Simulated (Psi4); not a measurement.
**C2H4Br2 (1,2-dibromoethane): DSD-PBEP86/def2-SVP (density fitting for correlation)**

What is the vertical ionisation energy of C2H4Br2 (1,2-dibromoethane) at DSD-PBEP86/def2-SVP (density fitting for correlation)? 

Program for the calculation: Psi4 1.11.

1 further run of the same task is left out (set aside as unsound or not needed).

### 1 The structure to begin with

C2H4Br2 has 8 atoms, charge 0, and is taken as a singlet. SMILES: `BrCCBr`. The coordinates come from a PBE0-D4/def2-TZVP relaxation. This is a higher conformer, about 8 kJ/mol above the lowest found by a separate search.

Bond lengths: Br1–C2 1.938 Å, C2–C3 1.501 Å, C3–Br4 1.938 Å, C2–H5 1.091 Å, C2–H6 1.088 Å, C3–H7 1.088 Å, C3–H8 1.090 Å. Some angles: Br1–C2–C3 113.0°, C2–C3–Br4 113.0°, Br1–C2–H5 105.8°, Br1–C2–H6 106.6°, C3–C2–H5 109.6°, C3–C2–H6 112.0°, C2–C3–H7 112.0°, C2–C3–H8 109.6°, Br4–C3–H7 106.6°, Br4–C3–H8 105.8°.

### 2 A single-point energy at DSD-PBEP86/def2-SVP (density fitting for correlation)

File calc.dat:

```
memory 1600 mb

molecule {
  0 1
  Br
  C 1 R2
  C 2 R3 1 A3
  Br 3 R4 2 A4 1 D4
  H 2 R5 3 A5 4 D5
  H 2 R6 5 A6 3 D6
  H 3 R7 2 A7 6 D7
  H 3 R8 7 A8 2 D8

  R2 = 1.938114
  R3 = 1.500852
  A3 = 112.95336
  R4 = 1.938069
  A4 = 112.95135
  D4 = -68.77717
  R5 = 1.090503
  A5 = 109.62305
  D5 = 173.49117
  R6 = 1.087757
  A6 = 109.57881
  D6 = 123.34472
  R7 = 1.08768
  A7 = 112.04264
  D7 = 171.99443
  R8 = 1.090445
  A8 = 109.57701
  D8 = -121.90892
  units angstrom
  symmetry c1
  no_reorient
  no_com
}

set globals {
  basis                def2-SVP
  puream               true
  e_convergence        1e-09
  d_convergence        1e-08
  scf_type             pk
  dft_radial_points    99
  dft_spherical_points 590
  num_frozen_docc      20
}

E, wfn = energy("dsd-pbep86", return_wfn=True)
print_variables()
```

Run with:

```sh
psi4 -i calc.dat -o calc.out -n 1
```

calc.out:

```text
[...]
  Running in c1 symmetry.
[...]
  Nuclear repulsion =  454.333000506372684
[...]
  Multiplicity = 1
[...]
  Nalpha       = 43
  Nbeta        = 43
[...]
    Number of basis functions: 112
[...]
   @RKS iter   1: -5223.52672365624585   -3.04656e+00   1.42717e-02 DIIS/ADIIS
[...]
   @RKS iter  11: -5223.94262446844368    9.09495e-13   2.67151e-09 DIIS
[...]
    Orbital Energies [Eh]
    ---------------------
    Doubly Occupied:
       1A   -487.460313     2A   -487.460300     3A    -64.203998
       4A    -64.203992     5A    -57.728930     6A    -57.728922
       7A    -57.726589     8A    -57.726582     9A    -57.726549
      10A    -57.726535    11A    -10.940435    12A    -10.939986
      13A     -9.436164    14A     -9.436160    15A     -7.126205
      16A     -7.126204    17A     -7.115647    18A     -7.115646
      19A     -7.115419    20A     -7.115418    21A     -2.996515
      22A     -2.996513    23A     -2.992646    24A     -2.992645
      25A     -2.992445    26A     -2.992444    27A     -2.982303
      28A     -2.982302    29A     -2.982301    30A     -2.982300
      31A     -1.034351    32A     -0.953404    33A     -0.869572
      34A     -0.759369    35A     -0.607527    36A     -0.592658
[...]
  @RKS Final Energy: -5223.94262446844368
   => Energetics <=
    Nuclear Repulsion Energy =            454.3330005063726844
    One-Electron Energy =               -8176.2043511625979590
    Two-Electron Energy =                2553.1645690975883554
    DFT Exchange-Correlation Energy =     -55.2358429098069053
    Empirical Dispersion Energy =           0.0000000000000000
    VV10 Nonlocal Energy =                  0.0000000000000000
    Total Energy =                      -5223.9426244684436824
[...]
 Multipole Moments:
 ------------------------------------------------------------------------------------
     Multipole            Electronic (a.u.)      Nuclear  (a.u.)        Total (a.u.)
 ------------------------------------------------------------------------------------
 L = 1.  Multiply by 2.5417464519 to convert [e a0] to [Debye]
 Dipole X            :         -5.1081516            5.7170768            0.6089252
 Dipole Y            :         -2.9104694            3.2573918            0.3469224
 Dipole Z            :         -6.8726712            7.6919362            0.8192650
 Magnitude           :                                                    1.0781188
[...]
```

Run time: 13 s. Hardware: 1 thread of Intel Xeon 6975P-C (Granite Rapids), shared host; peak memory 0.66 GiB.

### 3 The doublet cation, same level

File c2h4br2.in:

```
memory 1600 MB

molecule {
  1 2
  Br    -4.03815576     0.38304749    -1.26762828
  C     -0.85888052     1.13855999     0.38626002
  C      1.20659013    -0.67803373    -0.30500180
  Br     0.65649086    -4.04250213     1.03330224
  H     -0.34411913     3.03754577    -0.22657816
  H     -1.23588089     1.14536300     2.40694416
  H      1.40538932    -0.88174621    -2.34061478
  H      2.99086954    -0.03703863     0.50228920
  units bohr
  symmetry c1
  no_reorient
  no_com
}

set reference uks
set puream true
set e_convergence 1e-09
set d_convergence 1e-08
set scf_type pk
set dft_radial_points 99
set dft_spherical_points 590
set num_frozen_docc 20
set maxiter 200

energy("dsd-pbep86/def2-SVP")
```

Run with:

```sh
psi4 c2h4br2.in c2h4br2.out -n 1
```

c2h4br2.out:

```text
[...]
  Running in c1 symmetry.
[...]
  Nuclear repulsion =  454.333054278565953
[...]
  Multiplicity = 2
[...]
  Nalpha       = 43
  Nbeta        = 42
[...]
    Number of basis functions: 112
[...]
   @UKS iter   1: -5223.22836066219133   -2.74819e+00   1.35965e-02 DIIS/ADIIS
[...]
   @UKS iter  27: -5223.56916053448003   -4.54747e-11   7.84502e-09 DIIS
[...]
   @S^2 Observed:                7.602058503E-01
[...]
    Orbital Energies [Eh]
    ---------------------
    Alpha Occupied:
       1A   -487.725220     2A   -487.725195     3A    -64.467581
       4A    -64.467559     5A    -57.993547     6A    -57.993521
       7A    -57.991472     8A    -57.991448     9A    -57.989169
      10A    -57.989147    11A    -11.145766    12A    -11.145316
      13A     -9.700846    14A     -9.700824    15A     -7.389686
      16A     -7.389662    17A     -7.385996    18A     -7.385975
      19A     -7.375898    20A     -7.375877    21A     -3.259858
      22A     -3.259835    23A     -3.259476    24A     -3.259453
      25A     -3.250581    26A     -3.250559    27A     -3.248787
      28A     -3.248765    29A     -3.246474    30A     -3.246452
      31A     -1.263988    32A     -1.206983    33A     -1.105922
      34A     -0.970646    35A     -0.815625    36A     -0.804160
[...]
  @UKS Final Energy: -5223.56916053448003
   => Energetics <=
    Nuclear Repulsion Energy =            454.3330542785659532
    One-Electron Energy =               -8154.8806409136268485
    Two-Electron Energy =                2532.1092948595419330
    DFT Exchange-Correlation Energy =     -55.1308687589605739
    Empirical Dispersion Energy =           0.0000000000000000
    VV10 Nonlocal Energy =                  0.0000000000000000
    Total Energy =                      -5223.5691605344800337
[...]
 Multipole Moments:
 ------------------------------------------------------------------------------------
     Multipole            Electronic (a.u.)      Nuclear  (a.u.)        Total (a.u.)
 ------------------------------------------------------------------------------------
 L = 1.  Multiply by 2.5417464519 to convert [e a0] to [Debye]
 Dipole X            :        112.9403134         -113.4557550           -0.5154416
 Dipole Y            :        121.5220382         -122.0536309           -0.5315927
 Dipole Z            :          7.3541830           -7.3718217           -0.0176387
 Magnitude           :                                                    0.7406632
[...]
```

Run time: 36 s. Hardware: 1 thread of Intel Xeon 6975P-C (Granite Rapids), shared host; peak memory 0.66 GiB.

### 4 Summary of results

Level: DSD-PBEP86/def2-SVP (density fitting for correlation), 20 core orbitals frozen.

```
                                                                quantity           value
                                           singlet C2H4Br2: total energy  -5224.32896 Eh
                      singlet C2H4Br2: HOMO energy (SCF part's orbitals)        -9.74 eV
                      singlet C2H4Br2: LUMO energy (SCF part's orbitals)         2.16 eV
                    singlet C2H4Br2: HOMO–LUMO gap (SCF part's orbitals)        11.90 eV
                                            doublet cation: total energy  -5223.95326 Eh
doublet cation: HOMO energy (SCF part's orbitals) (highest over α and β)       -14.18 eV
 doublet cation: LUMO energy (SCF part's orbitals) (lowest over α and β)       -10.58 eV
                                                    doublet cation: ⟨S²⟩           0.760
                      vertical ionisation energy (to the doublet cation)       10.223 eV
```

In words: The vertical ionisation energy comes to 10.22 eV (236 kcal/mol). The negative HOMO energy of the first species, 9.74 eV, lies 0.49 eV below that difference.
